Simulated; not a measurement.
# RbRe3: a trial structure relaxed

Where does this trial cell of RbRe3 go when cell and atoms are let free?

Computed with an electronic-structure code (DFT PBE, scalar-relativistic, plane waves, PAW, unless a step's input says otherwise).

2 further runs of the same task are left out: 1 that didn't finish, 1 set aside as unsound or not needed.

### 1 The starting structure

It takes space group P4/mmm (No. 123, tetragonal). The conventional cell has a = 5.000 Å, b = 5.000 Å, c = 4.365 Å, α = 90.00°, β = 90.00°, γ = 90.00°. Rb (site symmetry 4/mmm) is surrounded by 12 Re at 3.32 to 3.54 Å. Around Re (site symmetry 4/mmm) lie 8 Re at 3.32 Å and 4 Rb at 3.54 Å. Re (site symmetry mmm) is surrounded by 4 Rb at 3.32 Å and 8 Re at 3.32 to 3.54 Å.

Coordinates:

```cif
data_structure
_symmetry_space_group_name_H-M 'P4/mmm'
_symmetry_Int_Tables_number 123
_cell_length_a 5.0003
_cell_length_b 5.0003
_cell_length_c 4.3651
_cell_angle_alpha 90.000
_cell_angle_beta 90.000
_cell_angle_gamma 90.000
_cell_volume 109.14
loop_
_atom_site_label
_atom_site_type_symbol
_atom_site_symmetry_multiplicity
_atom_site_Wyckoff_symbol
_atom_site_fract_x
_atom_site_fract_y
_atom_site_fract_z
_atom_site_occupancy
Rb1 Rb 1 a 0.00000 0.00000 0.00000 1
Re1 Re 1 c 0.50000 0.50000 0.00000 1
Re2 Re 2 e 0.00000 0.50000 0.50000 1
```

Recipe of the guess: species swapped into a database cell of Zr3Ag (P4/mmm, No. 123), with Re on the Zr sites and Rb on the Ag sites. The dimensions are guesses.

### 2 The guess as it stands, on a coarse mesh

input.yaml reads:

```yaml
crystal:
  lattice:
    - [5.00031017, 0.0, 0.0]
    - [0.0, 5.00031017, 0.0]
    - [0.0, 0.0, 4.36514164]
  atoms:
    - { symbol: Rb, position: [0.0, 0.0, 0.0] }
    - { symbol: Re, position: [0.5, 0.5, 0.0] }
    - { symbol: Re, position: [0.0, 0.5, 0.5] }
    - { symbol: Re, position: [0.5, 0.0, 0.5] }
basis:
  ecutwfc: 420
kpoints:
  mp_grid: { grid: [4, 4, 4] }
hamiltonian:
  xc: pbe
scf:
  occupations: { method: gaussian, width: 0.1 }
  lower_state_search: "off"
output:
  forces: true
  stress: true
  eigenvalues: true
```

The run is started by

```
dft run input.yaml --threads 1 --pin off --max-ram 2048MiB --backend cpu --events-out ev --progress --plain --runs-dir out
```

Output (excerpt; [...] marks lines left out):

```text
Warning: RAYON_NUM_THREADS=1 ignored (pool sized by the plan → 1); use --threads N
[...]
Pseudopotentials: kind: paw
Pseudopotential: Rb, paw, valence charge 9, recommended cutoff 420 eV (normal), Rb.paw
Pseudopotential: Re, paw, valence charge 15, recommended cutoff 420 eV (normal), Re.paw
Functional definition: PBE
[...]
Crystal: 4 atoms, lattice volume = 109.142 Å³
Basis set: ecut = 420 eV, 2139 PW (Γ), exchange–correlation on 72×72×60 points (8 copies of the dense FFT grid, shifted against one another)
Bands: 33, of which v1, the nominal top of the filled ones, is band 27 counted from 1 (26 counted from 0)
Symmetry: 16 space group operations
Space group: P4/mmm (ITA 123), of the structure as read, at distance tolerance 4.8e-5 Å
[...]
SCF converged after 8 iterations
Free energy (F): -35857.202435 eV
[...]
E sigma→0 (E₀):  -35857.169659 eV
Entropy (-TS):   -0.065552 eV (-16.388 meV/atom)
Fermi energy:    10.383035 eV
[...]
--- Forces (eV/Å), atoms counted from 1 ---
  atom   1  Rb    -0.00000000     0.00000000     0.00000000
  atom   2  Re     0.00000000    -0.00000000     0.00000000
  atom   3  Re     0.00000000     0.00000000     0.00000000
  atom   4  Re    -0.00000000     0.00000000     0.00000000
[...]
--- Stress (GPa, compression-positive) ---
      -22.498756       0.000000       0.000000
        0.000000     -22.498756       0.000000
        0.000000       0.000000     -24.752079
  P = ⅓ Tr σ = -23.2499 GPa (-232.499 kbar)
--- Band table (eV; the first three rows and the last of 18) ---
[...]
```

Wall time 6.4 s (1 thread of Arm Neoverse N1, shared host); peak memory 0.35 GiB.

Read-out: pressure -23.2 GPa, largest force 0.00 eV/Å, gap on this mesh none (metal). A cheap, loose relaxation comes first.

### 3 Rough relaxation on the coarse mesh

input.yaml: that of step 2 with these lines changed.

```diff
@@ -23 +23,6 @@
   eigenvalues: true
+relax:
+  adjacent_minimum: "off"
+  f_tol: 0.04
+  max_steps: 70
+  cell: { stress_tol: 0.4 }
```

The run is started by

```
dft run input.yaml --threads 1 --pin off --max-ram 2048MiB --backend cpu --events-out ev --progress --plain --runs-dir out
```

Output:

```text
Warning: RAYON_NUM_THREADS=1 ignored (pool sized by the plan → 1); use --threads N
Engine: dft, aarch64-unknown-linux-gnu
Pseudopotentials: kind: paw
Pseudopotential: Rb, paw, valence charge 9, recommended cutoff 420 eV (normal), Rb.paw
Pseudopotential: Re, paw, valence charge 15, recommended cutoff 420 eV (normal), Re.paw
Functional definition: PBE
  parameter kappa = 0.804
  parameter beta = 0.06672455060314922
  exchange = pbe_x(kappa = kappa, mu = beta*pi^2/3)
  correlation = pbe_c(beta = beta)
Crystal: 4 atoms, lattice volume = 109.142 Å³
Basis set: ecut = 420 eV, 2139 PW (Γ), exchange–correlation on 72×72×60 points (8 copies of the dense FFT grid, shifted against one another)
Bands: 33, of which v1, the nominal top of the filled ones, is band 27 counted from 1 (26 counted from 0)
Symmetry: 16 space group operations
Space group: P4/mmm (ITA 123), of the structure as read, at distance tolerance 4.8e-5 Å
k-points: 18 of 64
Non-local potential: Rb, projectors of the file, l = 0: 3, l = 1: 2, l = 2: 2
Non-local potential: Re, projectors of the file, l = 0: 3, l = 1: 2, l = 2: 2, l = 3: 1
PAW form: soft (Blöchl's): semilocal exchange-correlation on the pseudo side does not see the compensation charge
PAW one-centre angular grid: Rb, 110 points (default); XC on 64 Gauss nodes
PAW one-centre angular grid: Re, 590 points (default); XC on 64 Gauss nodes
Initial density: superposition of atomic densities (neutral atoms: chi_scale 0, normalization atom), corrected by the library's trained network
Initial wavefunctions: pseudopotential atomic-orbital guess
Functional: x = pbe(κ = 0.804, μ = 0.2195149727645171), c = pbe(β = 0.06672455060314922)
SCF iter   1: F=—  HF=-35857.209328 eV  |F-HF|=—  |Δ(HF+E_count)|=         —  Δρ=8.93e-3  dr2=6.03e-2  ethr=1.77e-3  ⟨swp⟩=5.1  Hψ=2165  notcnv=0
preconditioner: auto → Kerker (q_TF=auto, 2.426 Å⁻¹)  [metal: Δε(μ)=0.022 eV  Ē_g=3.864 eV  σ=0.100 eV  W_gap=0.12  n_scr=26 (ndim 8)  ℏωp=18.8 eV  f_vac=0.000  D(μ)=12.90/eV (n_scr^D=178)]
SCF iter   2: F=—  HF=-35857.202930 eV  |F-HF|=—  |Δ(HF+E_count)|=   6.40e-3  Δρ=3.27e-3  dr2=7.57e-3  ethr=1.12e-4  ⟨swp⟩=1.0  Hψ=738  notcnv=0
SCF iter   3: F=—  HF=-35857.202443 eV  |F-HF|=—  |Δ(HF+E_count)|=   4.87e-4  Δρ=9.44e-4  dr2=8.82e-4  ethr=1.40e-5  ⟨swp⟩=2.2  Hψ=817  notcnv=0
SCF iter   4: F=—  HF=-35857.202386 eV  |F-HF|=—  |Δ(HF+E_count)|=   5.69e-5  Δρ=2.66e-4  dr2=1.19e-4  ethr=1.63e-6  ⟨swp⟩=2.2  Hψ=736  notcnv=0
SCF iter   5: F=—  HF=-35857.202363 eV  |F-HF|=—  |Δ(HF+E_count)|=   2.35e-5  Δρ=1.21e-4  dr2=1.94e-5  ethr=2.21e-7  ⟨swp⟩=2.5  Hψ=836  notcnv=0
SCF iter   6: F=—  HF=-35857.202435 eV  |F-HF|=—  |Δ(HF+E_count)|=   7.18e-5  Δρ=3.38e-5  dr2=1.81e-6  ethr=3.59e-8  ⟨swp⟩=2.4  Hψ=894  notcnv=0
SCF iter   7: F=—  HF=-35857.202435 eV  |F-HF|=—  |Δ(HF+E_count)|=   1.70e-8  Δρ=1.14e-5  dr2=1.49e-7  ethr=3.35e-9  ⟨swp⟩=2.0  Hψ=832  notcnv=0
SCF iter   8: F=-35857.202435 eV  HF=-35857.202435 eV  |F-HF|=3.22e-9  |Δ(HF+E_count)|=   2.20e-8  Δρ=4.03e-6  dr2=1.13e-8  ethr=1.85e-10  ⟨swp⟩=4.6  Hψ=1974  notcnv=0
SCF 1 converged in 8 iterations: F = -35857.202435 eV  dr2 = 1.13e-8
relax step   1: F+E_penalty+E_count = -35857.20243469 eV  Δ(F+E_penalty+E_count) = +0.000e0 eV  max|allowed force component| = 3.727e-29 eV/Å  Δτ_max = 0.0000 Å  P = -23.250 GPa  Ω = 109.142 Å³  (8 SCF iters, dr2 threshold 1.00e-7 eV, accepted)
Crystal: 4 atoms, lattice volume = 94.939 Å³
Basis set: ecut = 420 eV, 1837 PW (Γ), exchange–correlation on 72×72×60 points (8 copies of the dense FFT grid, shifted against one another)
Initial density: handed on by an earlier stage of this run
Initial wavefunctions: those handed on with the density
iter 1 solved again at ethr=6.31e-4 eV; its pass at ethr=3.10e-3 eV (dr2=3.41e-1 eV) is discarded
SCF iter   1: F=—  HF=-35859.275160 eV  |F-HF|=—  |Δ(HF+E_count)|=         —  Δρ=1.27e-2  dr2=3.45e-1  ethr=6.31e-4  ⟨swp⟩=1.0  Hψ=2738  notcnv=0
preconditioner: auto → Kerker (q_TF=auto, 2.483 Å⁻¹)  [metal: Δε(μ)=0.007 eV  Ē_g=4.276 eV  σ=0.100 eV  W_gap=0.04  n_scr=26 (ndim 8)  ℏωp=20.2 eV  f_vac=0.000  D(μ)=10.86/eV (n_scr^D=154)]
SCF iter   2: F=—  HF=-35859.250765 eV  |F-HF|=—  |Δ(HF+E_count)|=   2.44e-2  Δρ=5.82e-3  dr2=7.50e-2  ethr=6.31e-4  ⟨swp⟩=1.0  Hψ=594  notcnv=0
SCF iter   3: F=—  HF=-35859.245052 eV  |F-HF|=—  |Δ(HF+E_count)|=   5.71e-3  Δρ=1.02e-3  dr2=7.21e-4  ethr=1.39e-4  ⟨swp⟩=1.9  Hψ=704  notcnv=0
SCF iter   4: F=—  HF=-35859.245204 eV  |F-HF|=—  |Δ(HF+E_count)|=   1.52e-4  Δρ=2.64e-4  dr2=5.27e-5  ethr=1.33e-6  ⟨swp⟩=2.3  Hψ=920  notcnv=0
SCF iter   5: F=—  HF=-35859.245205 eV  |F-HF|=—  |Δ(HF+E_count)|=   9.56e-7  Δρ=7.76e-5  dr2=8.70e-6  ethr=9.77e-8  ⟨swp⟩=1.9  Hψ=651  notcnv=0
SCF iter   6: F=—  HF=-35859.245205 eV  |F-HF|=—  |Δ(HF+E_count)|=   1.06e-7  Δρ=4.53e-5  dr2=2.32e-6  ethr=1.61e-8  ⟨swp⟩=2.0  Hψ=773  notcnv=0
SCF iter   7: F=-35859.245204 eV  HF=-35859.245204 eV  |F-HF|=1.27e-7  |Δ(HF+E_count)|=   2.21e-7  Δρ=1.26e-5  dr2=2.14e-7  ethr=7.41e-10  ⟨swp⟩=3.2  Hψ=2055  notcnv=0
the search or the solves at the SCF's close seem to have found levels that the self-consistency loop had missed (the run counts 1). By its estimate they hold under 1e-12 electrons; where the run keeps them, the occupations were computed again with them
SCF 2 converged in 7 iterations: F = -35859.245204 eV  dr2 = 2.14e-7
relax step   2: F+E_penalty+E_count = -35859.24520422 eV  Δ(F+E_penalty+E_count) = -2.043e0 eV  max|allowed force component| = 1.716e-29 eV/Å  Δτ_max = 0.0000 Å  P = -21.849 GPa  Ω = 94.939 Å³  energy of the carried Pulay correction = +4.642e-3 eV  (7 SCF iters, dr2 threshold 4.00e-7 eV, accepted)
Crystal: 4 atoms, lattice volume = 84.056 Å³
Basis set: ecut = 420 eV, 1677 PW (Γ), exchange–correlation on 72×72×60 points (8 copies of the dense FFT grid, shifted against one another)
iter 1 solved again at ethr=4.91e-4 eV; its pass at ethr=3.10e-3 eV (dr2=2.65e-1 eV) is discarded
SCF iter   1: F=—  HF=-35860.660819 eV  |F-HF|=—  |Δ(HF+E_count)|=         —  Δρ=1.22e-2  dr2=2.67e-1  ethr=4.91e-4  ⟨swp⟩=1.0  Hψ=2752  notcnv=0
preconditioner: auto → Kerker (q_TF=auto, 2.534 Å⁻¹)  [metal: Δε(μ)=0.021 eV  Ē_g=4.671 eV  σ=0.100 eV  W_gap=0.12  n_scr=26 (ndim 8)  ℏωp=21.4 eV  f_vac=0.000  D(μ)=9.25/eV (n_scr^D=136)]
SCF iter   2: F=—  HF=-35860.644718 eV  |F-HF|=—  |Δ(HF+E_count)|=   1.61e-2  Δρ=5.86e-3  dr2=6.25e-2  ethr=4.91e-4  ⟨swp⟩=1.0  Hψ=594  notcnv=0
SCF iter   3: F=—  HF=-35860.640061 eV  |F-HF|=—  |Δ(HF+E_count)|=   4.66e-3  Δρ=1.01e-3  dr2=9.25e-4  ethr=1.16e-4  ⟨swp⟩=1.3  Hψ=606  notcnv=0
SCF iter   4: F=—  HF=-35860.640139 eV  |F-HF|=—  |Δ(HF+E_count)|=   7.80e-5  Δρ=2.17e-4  dr2=2.15e-5  ethr=1.71e-6  ⟨swp⟩=2.3  Hψ=843  notcnv=0
SCF iter   5: F=—  HF=-35860.640114 eV  |F-HF|=—  |Δ(HF+E_count)|=   2.48e-5  Δρ=5.10e-5  dr2=1.81e-6  ethr=3.97e-8  ⟨swp⟩=2.1  Hψ=793  notcnv=0
SCF iter   6: F=-35860.640114 eV  HF=-35860.640115 eV  |F-HF|=6.81e-8  |Δ(HF+E_count)|=   1.80e-7  Δρ=1.21e-5  dr2=1.49e-7  ethr=7.41e-10  ⟨swp⟩=5.7  Hψ=2473  notcnv=0
SCF 3 converged in 6 iterations: F = -35860.640114 eV  dr2 = 1.49e-7
relax step   3: F+E_penalty+E_count = -35860.64011445 eV  Δ(F+E_penalty+E_count) = -1.395e0 eV  max|allowed force component| = 9.072e-30 eV/Å  Δτ_max = 0.0000 Å  P = -16.814 GPa  Ω = 84.056 Å³  energy of the carried Pulay correction = +8.663e-3 eV  (6 SCF iters, dr2 threshold 4.00e-7 eV, accepted)
[... from here on, the SCF cycles and remarks between the steps are left out ...]
relax step   4: F+E_penalty+E_count = -35861.45647116 eV  Δ(F+E_penalty+E_count) = -8.164e-1 eV  max|allowed force component| = 2.643e-29 eV/Å  Δτ_max = 0.0000 Å  P = -9.705 GPa  Ω = 76.544 Å³  energy of the carried Pulay correction = +1.171e-2 eV  (6 SCF iters, dr2 threshold 4.00e-7 eV, accepted)
relax step   5: F+E_penalty+E_count = -35862.05951530 eV  Δ(F+E_penalty+E_count) = -6.030e-1 eV  max|allowed force component| = 9.664e-30 eV/Å  Δτ_max = 0.0000 Å  P = -4.548 GPa  Ω = 72.175 Å³  energy of the carried Pulay correction = +1.361e-2 eV  (6 SCF iters, dr2 threshold 4.00e-7 eV, accepted)
relax step   6: F+E_penalty+E_count = -35862.62848561 eV  Δ(F+E_penalty+E_count) = -5.690e-1 eV  max|allowed force component| = 2.948e-29 eV/Å  Δτ_max = 0.0000 Å  P = -0.595 GPa  Ω = 69.322 Å³  energy of the carried Pulay correction = +1.489e-2 eV  (6 SCF iters, dr2 threshold 4.00e-7 eV, accepted)
relax step   7: F+E_penalty+E_count = -35862.99737059 eV  Δ(F+E_penalty+E_count) = -3.689e-1 eV  max|allowed force component| = 2.367e-29 eV/Å  Δτ_max = 0.0000 Å  P = +4.134 GPa  Ω = 67.237 Å³  energy of the carried Pulay correction = +1.586e-2 eV  (6 SCF iters, dr2 threshold 4.00e-7 eV, accepted)
relax step   8: F+E_penalty+E_count = -35863.28670313 eV  Δ(F+E_penalty+E_count) = -2.893e-1 eV  max|allowed force component| = 3.254e-29 eV/Å  Δτ_max = 0.0000 Å  P = +2.419 GPa  Ω = 68.731 Å³  energy of the carried Pulay correction = +1.517e-2 eV  (6 SCF iters, dr2 threshold 4.00e-7 eV, accepted)
relax step   9: F+E_penalty+E_count = -35863.21378257 eV  Δ(F+E_penalty+E_count) = +7.292e-2 eV  max|allowed force component| = 9.466e-30 eV/Å  Δτ_max = 0.0000 Å  P = +6.091 GPa  Ω = 69.250 Å³  energy of the carried Pulay correction = +1.493e-2 eV  (6 SCF iters, dr2 threshold 4.00e-7 eV, rejected (line search))
relax step  10: F+E_penalty+E_count = -35863.40514448 eV  Δ(F+E_penalty+E_count) = -1.184e-1 eV  max|allowed force component| = 2.998e-29 eV/Å  Δτ_max = 0.0000 Å  P = -0.546 GPa  Ω = 70.296 Å³  energy of the carried Pulay correction = +1.445e-2 eV  (7 SCF iters, accepted)
relax step  11: F+E_penalty+E_count = -35863.40559824 eV  Δ(F+E_penalty+E_count) = -4.538e-4 eV  max|allowed force component| = 3.708e-29 eV/Å  Δτ_max = 0.0000 Å  P = +0.376 GPa  Ω = 70.043 Å³  energy of the carried Pulay correction = +1.457e-2 eV  (6 SCF iters, dr2 threshold 4.00e-7 eV, accepted)
relax step  12: F+E_penalty+E_count = -35863.40652977 eV  Δ(F+E_penalty+E_count) = -9.315e-4 eV  max|allowed force component| = 6.232e-29 eV/Å  Δτ_max = 0.0000 Å  P = +0.075 GPa  Ω = 70.086 Å³  energy of the carried Pulay correction = +1.455e-2 eV  (6 SCF iters, dr2 threshold 4.00e-7 eV, accepted)
Basis set: ecut = 420 eV, 1397 PW (Γ), exchange–correlation on 72×72×40 points (8 copies of the dense FFT grid, shifted against one another)
Initial wavefunctions: pseudopotential atomic-orbital guess (no wavefunctions were taken with the density)
iter 1 solved again at ethr=2.36e-7 eV; its pass at ethr=3.10e-3 eV (dr2=1.27e-4 eV) is discarded
SCF iter   1: F=—  HF=-35863.400362 eV  |F-HF|=—  |Δ(HF+E_count)|=         —  Δρ=5.88e-4  dr2=2.93e-5  ethr=2.36e-7  ⟨swp⟩=3.4  Hψ=3875  notcnv=0
preconditioner: auto → Resta (q_TF=auto, 2.612 Å⁻¹)  ε∞=16.5  [insulator: Δε(μ)=0.129 eV  Ē_g=5.958 eV  σ=0.100 eV  W_gap=0.63  n_scr=22 (ndim 8)  ℏωp=23.5 eV  f_vac=0.000  D(μ)=3.10/eV (n_scr^D=30)  ε∞_Penn≈16.5]
SCF iter   2: F=—  HF=-35863.400397 eV  |F-HF|=—  |Δ(HF+E_count)|=   3.56e-5  Δρ=3.03e-4  dr2=7.42e-6  ethr=5.43e-8  ⟨swp⟩=2.0  Hψ=1023  notcnv=0
SCF iter   3: F=—  HF=-35863.400403 eV  |F-HF|=—  |Δ(HF+E_count)|=   5.57e-6  Δρ=1.52e-5  dr2=4.66e-8  ethr=1.37e-8  ⟨swp⟩=2.0  Hψ=1029  notcnv=0
SCF iter   4: F=—  HF=-35863.400401 eV  |F-HF|=—  |Δ(HF+E_count)|=   2.07e-6  Δρ=1.68e-6  dr2=1.45e-9  ethr=8.63e-11  ⟨swp⟩=2.0  Hψ=736  notcnv=0
iter 5 did not close the SCF: its close was put off for the readings that it lacked (scf_convergence_deferred on its scf_iter line)
SCF iter   5: F=-35863.400401 eV  HF=-35863.400401 eV  |F-HF|=0.00e0  |Δ(HF+E_count)|=  1.02e-10  Δρ=2.40e-7  dr2=2.86e-11  ethr=2.69e-12  ⟨swp⟩=2.1  Hψ=772  notcnv=0
SCF iter   6: F=-35863.400401 eV  HF=-35863.400401 eV  |F-HF|=7.28e-12  |Δ(HF+E_count)|=  7.28e-12  Δρ=6.01e-8  dr2=2.06e-12  ethr=1.00e-12  ⟨swp⟩=2.1  Hψ=1628  notcnv=0
SCF 13 converged in 6 iterations: F = -35863.400401 eV  dr2 = 2.06e-12
relax step  13: F+E_penalty+E_count = -35863.40040085 eV  Δ(F+E_penalty+E_count) = +6.129e-3 eV  max|allowed force component| = 7.139e-29 eV/Å  Δτ_max = 0.0000 Å  P = +0.049 GPa  Ω = 70.086 Å³  stress off target by 2.77e-1 GPa  SCF on the basis re-selected at this cell (its energy is not comparable with the rows above)  (6 SCF iters)
basis re-selected at this cell: Δ(F+E_penalty+E_count) = +6.129e-3 eV, ΔP = -0.025 GPa vs the last step (what re-selecting the basis moved, of the pressure what is left beyond the Pulay correction that the steps carried, after the strain that the cell walked since its last selection, with what the two solves' SCF thresholds leave and, on support functions, any second-order correction that the steps lacked; it is no measure of the basis error at this ecutwfc). The dense FFT grid was sized anew with the basis: this SCF ran on 36×36×20 points, the steps before it on 36×36×30, so part of this shift can come from that change (see relax.cell in the input reference). This SCF's stress stands 2.77e-1 GPa from its target on what of the cell is left free (relax.cell.stress_tol is 4.00e-1 GPa) and its largest allowed force component is 7.14e-29 eV/Å (relax.f_tol is 4.00e-2 eV/Å): within both
SCF converged after 6 iterations
Free energy (F): -35863.400401 eV
Harris-Foulkes:  -35863.400401 eV  (|F-HF|=7.28e-12)
Internal energy: -35863.384907 eV  (E = F + TS)
E sigma→0 (E₀):  -35863.392654 eV
Entropy (-TS):   -0.015494 eV (-3.874 meV/atom)
Fermi energy:    18.790176 eV
--- Per-component energies (eV) ---
  E_band       = -402.241265
  E_kinetic    = 1809.094118
  E_local      = -3285.154305  (includes V_loc(G=0)·N_el)
  E_nonlocal   = 328.030426
  E_hartree    = 1128.685478
  E_xc         = -1337.848781
  E_vxc        = -1043.702999  (∫ρ·V_xc dr)
  E_paw        = -28596.282974  (= ΣΔE_a)
  E_vpaw       = -467.879239  (= ΣTr[D̂ρ^β])
  E_aug_tail   = -0.000219  (compensation charges beyond the density's cutoff)
  E_ewald      = -5909.908649
  E_smearing   = -0.015494  (= −TS)
  E_closure    = 0.000000  (closes the sum)
  Σ components = -35863.400401   (vs F -35863.400401, Δ=0.00e0)
--- Forces (eV/Å), atoms counted from 1 ---
  atom   1  Rb     0.00000000     0.00000000    -0.00000000
  atom   2  Re    -0.00000000    -0.00000000     0.00000000
  atom   3  Re     0.00000000     0.00000000     0.00000000
  atom   4  Re     0.00000000    -0.00000000     0.00000000
  max |Σ_I F_I| component: 2.07e-28 eV/Å
--- Stress (GPa, compression-positive) ---
        0.212371      -0.000000      -0.000000
       -0.000000       0.212371      -0.000000
       -0.000000      -0.000000      -0.277412
  P = ⅓ Tr σ = 0.0491 GPa (0.491 kbar)
--- Band table (eV; the first three rows and the last of 18) ---
  k-point 0: bands = ["-61.4598", "-61.2235", "-61.2213", "-23.5361", "-23.5361", "-23.1716", "-23.1716", "-23.0649", "-22.8975", "-22.8975", "-22.7914", "-22.7596", "-8.5298", "7.0168", "7.0168", "9.7194", "10.7580", "13.1574", "13.6995", "13.9371", "16.3389", "16.5031", "17.6266", "17.6266", "17.8417", "18.4235", "19.3731", "19.4150", "19.4150", "19.9850", "19.9850", "20.2690", "22.1162"]
  k-point 1: bands = ["-61.4441", "-61.2098", "-61.2098", "-23.4262", "-23.4262", "-23.2955", "-23.1452", "-23.1452", "-23.0422", "-23.0317", "-22.9610", "-22.9610", "-8.1035", "6.8935", "7.2240", "7.2240", "12.4809", "14.7914", "15.0027", "15.5003", "16.5031", "16.5031", "17.4459", "17.4459", "17.5802", "17.9557", "18.4290", "18.4290", "19.0684", "19.3890", "19.5346", "19.5678", "22.9063"]
  k-point 2: bands = ["-61.4285", "-61.1982", "-61.1962", "-23.5164", "-23.2972", "-23.2850", "-23.2415", "-23.2415", "-23.1335", "-23.1335", "-23.0840", "-23.0840", "-7.6115", "4.8580", "7.4299", "7.4299", "15.3672", "15.6814", "15.6814", "16.0342", "16.0342", "16.1255", "16.5852", "17.0993", "17.7050", "17.9785", "17.9785", "18.5629", "18.8759", "19.7728", "20.3582", "21.1663", "21.1663"]
  k-point 17: bands = ["-61.4285", "-61.1972", "-61.1972", "-23.6555", "-23.4631", "-23.4631", "-23.1494", "-23.0980", "-23.0695", "-23.0630", "-23.0630", "-22.9695", "-7.6509", "5.2405", "7.8279", "7.8279", "13.3410", "13.4786", "13.4786", "14.6110", "15.0478", "16.1451", "16.1451", "16.1512", "19.5230", "19.5230", "19.6117", "19.6469", "21.7337", "21.7337", "22.1001", "22.1988", "22.1988"]
--- Relaxed structure (12 steps of the walk, 11 accepted, 1 SCFs on fresh bases) ---
  F+E_penalty+E_count = -35863.40040085 eV   max|allowed force component| = 7.139e-29 eV/Å   (the final SCF, on the basis selected at the relaxed cell)
  cell:  # Å, volume = 70.0864 Å³
    - [4.982902065051537, -3.324992203309374e-33, 0.0]
    - [-1.0075733949422347e-34, 4.982902065051537, 0.0]
    - [0.0, 0.0, 2.8227271035638615]
  atoms:
    - { symbol: Rb, position: [2.3365027279543175e-34, -5.878282595079758e-36, 0.0] }
    - { symbol: Re, position: [0.5, 0.5, 0.0] }
    - { symbol: Re, position: [-2.162634389329203e-34, 0.5, 0.5000000000000001] }
    - { symbol: Re, position: [0.5, 1.5373336944820665e-35, 0.5000000000000001] }
```

It took 79 s on 1 thread of Arm Neoverse N1, shared host; peak memory 0.37 GiB.

The steps of the relaxation:

```csv
step,E - E(step 1) (eV/cell),largest force component (eV/Å),pressure (GPa),volume (Å³)
1,0.0000,0.0000,-23.25,109.14
2,-2.0428,0.0000,-21.85,94.94
3,-3.4377,0.0000,-16.81,84.06
4,-4.2540,0.0000,-9.70,76.54
5,-4.8571,0.0000,-4.55,72.18
6,-5.4261,0.0000,-0.60,69.32
7,-5.7949,0.0000,4.13,67.24
8,-6.0843,0.0000,2.42,68.73
9,-6.0113,0.0000,6.09,69.25
10,-6.2027,0.0000,-0.55,70.30
11,-6.2032,0.0000,0.38,70.04
12,-6.2041,0.0000,0.07,70.09
13,-6.1980,0.0000,0.05,70.09
```

Step 1 is the start. Step 13 repeats the geometry before it on a plane-wave basis chosen anew for that cell, so its energy need not be comparable with the rows above. Step 9 was tried and not accepted.

|  | before | after | change |
| --- | --- | --- | --- |
| a (Å) | 5.000 | 4.983 | -0.3 % |
| b (Å) | 5.000 | 4.983 | -0.3 % |
| c (Å) | 4.365 | 2.823 | -35.3 % |
| volume (Å³/atom) | 27.29 | 17.52 | -35.8 % |
| shortest distance (Å) | 3.319 | 2.823 | -14.9 % |
| space group (0.01 Å) | P4/mmm | P4/mmm | same |

Forces and stress were held to the start's 16 operations: a distortion of lower symmetry was not tested.

(Part 1 of 3 ends here.)
